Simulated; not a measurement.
**Mg started in the widest void in perovskite BaZrO3, 41 atoms, charge +2**

Aim: let the atoms about the defect relax, then find its formation energy and its levels in the gap by PBEsol, HSE06 and r²SCAN.

All numbers are computed with an electronic-structure code (PAW, plane waves).

## (1) The starting cell

41 atoms (8 Ba, 8 Zr, 24 O, 1 Mg); a = 8.362 Å, b = 8.362 Å, c = 8.362 Å, α = 90.00°, β = 90.00°, γ = 90.00°. All atoms were shaken off their sites by about 0.02 Å along each axis. Defect site 1: (0.250, 0.500, 0.500).

Plan of the steps: (2) PBEsol relaxation at the single k point (¼, ¼, ¼), on 7 threads of Arm Neoverse-V2; (3) HSE06 single point at the single k point (¼, ¼, ¼), on 7 threads of Arm Neoverse-V2; (4) r²SCAN single point at the single k point (¼, ¼, ¼), on 7 threads of Arm Neoverse-V2.

## (2) Relaxing the atoms with PBEsol

in.yaml

```yaml
crystal:
  lattice:
    - [8.361961, 0.000000, 0.000000]
    - [0.000000, 8.361961, 0.000000]
    - [0.000000, 0.000000, 8.361961]
  atoms:
    - { symbol: Ba, position: [0.999508, 0.995635, 0.003496] }
    - { symbol: Ba, position: [0.000228, 0.999904, 0.499489] }
    - { symbol: Ba, position: [0.997496, 0.500826, 0.001031] }
    - { symbol: Ba, position: [0.000821, 0.500169, 0.495583] }
    - { symbol: Ba, position: [0.492397, 0.998381, 0.005291] }
    - { symbol: Ba, position: [0.496451, 0.000687, 0.503097] }
    - { symbol: Ba, position: [0.501237, 0.501231, 0.001472] }
    - { symbol: Ba, position: [0.498485, 0.504380, 0.499594] }
    - { symbol: Zr, position: [0.249031, 0.249466, 0.249417] }
    - { symbol: Zr, position: [0.248725, 0.250194, 0.752190] }
    - { symbol: Zr, position: [0.249545, 0.745181, 0.249020] }
    - { symbol: Zr, position: [0.247854, 0.748975, 0.751291] }
    - { symbol: Zr, position: [0.748408, 0.249339, 0.248704] }
    - { symbol: Zr, position: [0.754574, 0.250584, 0.747208] }
    - { symbol: Zr, position: [0.746231, 0.752475, 0.247515] }
    - { symbol: Zr, position: [0.749284, 0.746491, 0.746708] }
    - { symbol: O, position: [0.245682, 0.252291, 0.999741] }
    - { symbol: O, position: [0.257166, 0.246932, 0.501142] }
    - { symbol: O, position: [0.246612, 0.745033, 0.003263] }
    - { symbol: O, position: [0.252548, 0.748882, 0.502625] }
    - { symbol: O, position: [0.746747, 0.253300, 0.000423] }
    - { symbol: O, position: [0.743542, 0.251342, 0.498305] }
    - { symbol: O, position: [0.747813, 0.747486, 0.001298] }
    - { symbol: O, position: [0.746717, 0.751447, 0.505070] }
    - { symbol: O, position: [0.000865, 0.251787, 0.250717] }
    - { symbol: O, position: [0.003948, 0.251469, 0.749687] }
    - { symbol: O, position: [0.999526, 0.751472, 0.251074] }
    - { symbol: O, position: [0.998828, 0.749315, 0.745710] }
    - { symbol: O, position: [0.502063, 0.249936, 0.251385] }
    - { symbol: O, position: [0.502497, 0.249620, 0.752645] }
    - { symbol: O, position: [0.499163, 0.749906, 0.252332] }
    - { symbol: O, position: [0.499752, 0.749675, 0.750446] }
    - { symbol: O, position: [0.250545, 0.994865, 0.249774] }
    - { symbol: O, position: [0.248987, 0.997917, 0.752690] }
    - { symbol: O, position: [0.248123, 0.499946, 0.251340] }
    - { symbol: O, position: [0.251017, 0.498618, 0.751936] }
    - { symbol: O, position: [0.751310, 0.996568, 0.252125] }
    - { symbol: O, position: [0.749942, 0.004255, 0.753162] }
    - { symbol: O, position: [0.751323, 0.496904, 0.250282] }
    - { symbol: O, position: [0.749827, 0.498835, 0.750091] }
    - { symbol: Mg, position: [0.248590, 0.505358, 0.501408] }
  symmetry: { detect: false }
kpoints:
  mp_grid: { grid: [1, 1, 1], shift: [0.25, 0.25, 0.25] }
hamiltonian:
  xc: pbesol
total_charge: 2
scf:
  occupations: { method: fermi_dirac, width: 0.01 }
relax:
  f_tol: 0.03
  max_steps: 80
  escape_saddle: false
  adjacent_minimum: "off"
output:
  forces: true
  eigenvalues: true
  populations: true
  charged_corrections: { epsilon: 40 }
```

Started as:

```sh
$ dft run in.yaml --threads 7 --pin off --max-ram 13300MiB --runs-dir r --events-out ev --progress --plain
```

Further steps of the session: Single point with HSE06; r²SCAN single point.

Q: Predict the outcome of this session. Wanted: for each run, formation energy; host gap; top filled to lowest empty.

As calculated:

| level | time | formation energy (eV) | host gap (eV) | top filled to lowest empty (eV) |
| --- | --- | --- | --- | --- |
| PBEsol, relaxation | 34 s (7 CPU threads) | -2.53 | 2.97 | 3.91 |
| HSE06 | 1.9 min (7 CPU threads) | -4.25 | 4.56 | 5.53 |
| r²SCAN | 18 s (7 CPU threads) | -2.85 | 3.58 | 4.50 |

| quantity | value |
| --- | --- |
| relaxation | 9 recorded steps, 6.50 eV gained |
| largest shift | 0.48 Å (Ba4) |

**What this shows.** Relaxation gains 6.50 eV, with shifts up to 0.48 Å (Ba4). The formation energy at E_F = VBM goes from -2.53 eV (PBEsol) to -4.25 eV (HSE06), as the host gap goes from 2.97 to 4.56 eV. The reservoirs are the elements' reference phases; where the defect changes the composition, the value depends on that choice. r²SCAN shows no level inside the gap that the count of atoms sharing it marks as tightly localised. Exact exchange costs time: HSE06 ran about 6.3 times as long as r²SCAN on the same kind of device. The host's edges were read at Γ, so band-like levels at this k point need not coincide with them. Finite-cell errors of some tenths of an eV remain in such numbers. The dielectric constant of 40 in the correction is an assumed value.
